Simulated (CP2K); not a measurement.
# PM3 run of CH5AlBrN (SMILES [CH3][Al]([NH2])[Br])

What is the vertical electron affinity of CH5AlBrN at PM3? 

The calculation is run with CP2K 2026.2.

3 further runs of the same task are left out: 1 that didn't finish, 2 set aside as unsound or not needed.

**1. The structure to begin with**

The species is CH5AlBrN (9 atoms), meant as a singlet with charge 0. As SMILES, `[CH3][Al]([NH2])[Br]`. Geometry: relaxed at PBE0-D4/def2-TZVP.

Bond lengths: C1–Al2 1.937 Å, Al2–N3 1.760 Å, Al2–Br4 2.268 Å, C1–H5 1.093 Å, C1–H6 1.093 Å, C1–H7 1.094 Å, N3–H8 1.007 Å, N3–H9 1.007 Å. Some angles: C1–Al2–N3 123.9°, C1–Al2–Br4 120.6°, N3–Al2–Br4 115.5°, Al2–C1–H5 110.8°, Al2–C1–H6 112.0°, Al2–C1–H7 110.7°, Al2–N3–H8 124.9°, Al2–N3–H9 124.5°, H5–C1–H6 108.1°, H5–C1–H7 106.9°.

**2. The energy at PM3**

File job.inp:

```
&GLOBAL
  PROJECT job
  RUN_TYPE ENERGY
  PRINT_LEVEL MEDIUM
&END

&FORCE_EVAL
  METHOD QS
  &DFT
    &QS
      METHOD PM3
      EPS_DEFAULT 1.0E-10
      &SE
        &COULOMB
          CUTOFF [angstrom] 50
          RC_RANGE [angstrom] 0
        &END
        &EXCHANGE
          CUTOFF [angstrom] 50
          RC_RANGE [angstrom] 0
        &END
      &END
    &END
    &POISSON
      PERIODIC NONE
      POISSON_SOLVER ANALYTIC
    &END
    &SCF
      SCF_GUESS ATOMIC
      EPS_SCF 1.0E-07
      MAX_SCF 100
      ADDED_MOS 2
      &DIAGONALIZATION
        ALGORITHM STANDARD
      &END
      &MIXING
        METHOD DIRECT_P_MIXING
        ALPHA 0.4
      &END
    &END
    &PRINT
      &MOMENTS
        PERIODIC F
        REFERENCE COM
        MAX_MOMENT 1
      &END
      &MO ON
        ENERGIES T
        OCCUPATION_NUMBERS T
        NDIGITS 6
        &EACH
          QS_SCF 0
        &END
        ADD_LAST NUMERIC
      &END
      &HIRSHFELD OFF
      &END
    &END
  &END
  &SUBSYS
    &CELL
      ABC 11.7 14.2 14
      PERIODIC NONE
    &END
    &COORD
      UNIT bohr
      C     -0.2585145     2.5925153    -1.1744648
      Al    -0.1207535    -1.0047674    -0.5132496
      N      0.6213419    -2.3175601     2.4507858
      Br    -0.9320129    -3.8285851    -3.6331874
      H     -2.1138476     3.1341108    -1.9054109
      H      0.1141395     3.7068868     0.5234541
      H      1.1300562     3.1265519    -2.6091449
      H      1.0253654    -1.3129817     4.0152901
      H      0.7010884    -4.1838536     2.8134243
    &END
    &TOPOLOGY
      &CENTER_COORDINATES
      &END
    &END
  &END
&END
```

Run with:

```console
$ OMP_NUM_THREADS=1 cp2k.psmp -i job.inp -o job.out
```

Log:

```text
CP2K| version string:                                       CP2K version 2026.2
[...]
 GLOBAL| Method name                                                        CP2K
[...]
 GLOBAL| Run type                                                         ENERGY
[...]
                             - Atoms:                                          9
[...]
                             - Spherical basis functions:                     21
[...]
 Number of electrons:                                                         24
[...]
     1 P_Mix/Diag. 0.40E+00    0.0     0.84678618       -23.4134639961 -2.34E+01
[...]
    28 DIIS/Diag.  0.90E-07    0.0     0.00000009       -28.0876313356 -7.46E-14
  *** SCF run converged in    28 steps ***
  Core-core repulsion energy [eV]:                           1145.20286165368839
  Core Hamiltonian energy [eV]:                             -1238.61473703047864
  Two-electron integral energy [eV]:                        -1341.78288503526483
  Electronic energy [eV]:                                   -1909.50617954811082
  Total energy [eV]:                                         -764.30331789442255
  Atomic reference energy [eV]:                               761.82894240588791
  Heat of formation [kcal/mol]:                               -57.06045882832266
[...]
 SE_DIPOLE| Moment [Debye]         -1.33039782      -1.71067317      -5.18769775
 SE_DIPOLE| Derivative [a.u.]       0.00000000       0.00000000       0.00000000
 ENERGY| Total FORCE_EVAL ( QS ) energy [hartree]            -28.087631335598971
[...]
```

Run time: 0.97 s. Hardware: 1 thread of Intel Xeon Platinum 8375C at 2.90GHz (Ice Lake), shared host; peak memory 0.18 GiB.

**3. The doublet anion, same level**

File molecule.inp:

```
&GLOBAL
  PROJECT molecule
  RUN_TYPE ENERGY
  PRINT_LEVEL MEDIUM
&END

&FORCE_EVAL
  METHOD QS
  &DFT
    CHARGE -1
    MULTIPLICITY 2
    UNRESTRICTED_KOHN_SHAM T
    &QS
      METHOD PM3
      EPS_DEFAULT 1.0E-10
      &SE
        &COULOMB
          CUTOFF [angstrom] 50
          RC_RANGE [angstrom] 0
        &END
        &EXCHANGE
          CUTOFF [angstrom] 50
          RC_RANGE [angstrom] 0
        &END
      &END
    &END
    &POISSON
      PERIODIC NONE
      POISSON_SOLVER ANALYTIC
    &END
    &SCF
      SCF_GUESS ATOMIC
      EPS_SCF 1.0E-07
      MAX_SCF 40
      &OT ON
        MINIMIZER DIIS
        PRECONDITIONER FULL_ALL
      &END
      &OUTER_SCF
        EPS_SCF 1.0E-07
        MAX_SCF 10
      &END
    &END
    &PRINT
      &MOMENTS
        PERIODIC F
        REFERENCE COM
        MAX_MOMENT 1
      &END
      &MO_CUBES
        NLUMO 1
        NHOMO -1
        WRITE_CUBE F
      &END
      &HIRSHFELD OFF
      &END
    &END
  &END
  &SUBSYS
    &CELL
      ABC [angstrom] 11.7 14.2 14
      PERIODIC NONE
    &END
    &COORD
      UNIT bohr
      C     -0.2585145     2.5925153    -1.1744648
      Al    -0.1207535    -1.0047674    -0.5132496
      N      0.6213419    -2.3175601     2.4507858
      Br    -0.9320129    -3.8285851    -3.6331874
      H     -2.1138476     3.1341108    -1.9054109
      H      0.1141395     3.7068868     0.5234541
      H      1.1300562     3.1265519    -2.6091449
      H      1.0253654    -1.3129817     4.0152901
      H      0.7010884    -4.1838536     2.8134243
    &END
    &TOPOLOGY
      &CENTER_COORDINATES
      &END
    &END
  &END
&END
```

Run with:

```console
$ OMP_NUM_THREADS=1 cp2k.psmp -i molecule.inp -o molecule.out
```

Log:

```text
CP2K| version string:                                       CP2K version 2026.2
[...]
 GLOBAL| Method name                                                        CP2K
[...]
 GLOBAL| Run type                                                         ENERGY
[...]
                             - Atoms:                                          9
[...]
                             - Spherical basis functions:                     21
[...]
 Number of electrons:                                                         13
[...]
     1 OT DIIS     0.15E+00    0.0     0.20396186       -24.5520566084 -2.46E+01
[...]
    20 OT DIIS     0.15E+00    0.0     0.00000007       -28.1864751368 -1.46E-11
  *** SCF run converged in    20 steps ***
  Core-core repulsion energy [eV]:                           1145.20286165368839
  Core Hamiltonian energy [eV]:                             -1259.86751233929681
  Two-electron integral energy [eV]:                        -1304.65668765164241
  Electronic energy [eV]:                                   -1912.19585616511813
  Total energy [eV]:                                         -766.99299451142963
  Atomic reference energy [eV]:                               761.82894240588791
  Heat of formation [kcal/mol]:                              -119.08588002141660
[...]
 SE_DIPOLE| Moment [Debye]         -0.38257214       1.74262471      -1.55916265
 SE_DIPOLE| Derivative [a.u.]       0.00000000       0.00000000       0.00000000
 *** WARNING in qs_scf_post_se.F:140 :: Printing of MO cube files not ***
 *** implemented for Semi-Empirical method.                           ***
 ENERGY| Total FORCE_EVAL ( QS ) energy [hartree]            -28.186475136825162
[...]
```

It took 2 s on 1 thread of Intel Xeon Platinum 8375C at 2.90GHz (Ice Lake), shared host; peak memory 0.18 GiB.

**4. What came out**

At PM3:

| quantity | value |
| --- | --- |
| singlet CH5AlBrN: total energy | -28.08763 Eh |
| singlet CH5AlBrN: dipole moment | 5.62 D |
| singlet CH5AlBrN: HOMO energy | -10.58 eV |
| singlet CH5AlBrN: LUMO energy | -2.12 eV |
| singlet CH5AlBrN: HOMO–LUMO gap | 8.46 eV |
| singlet CH5AlBrN: heat of formation | -57.1 kcal/mol |
| doublet anion: total energy | -28.18648 Eh |
| doublet anion: heat of formation | -119.1 kcal/mol |
| vertical electron affinity (to the doublet anion) | 2.690 eV |

At fixed nuclei the extra electron is bound by 2.69 eV (260 kJ/mol). A minimal valence basis can't be trusted even for the sign of an electron affinity.
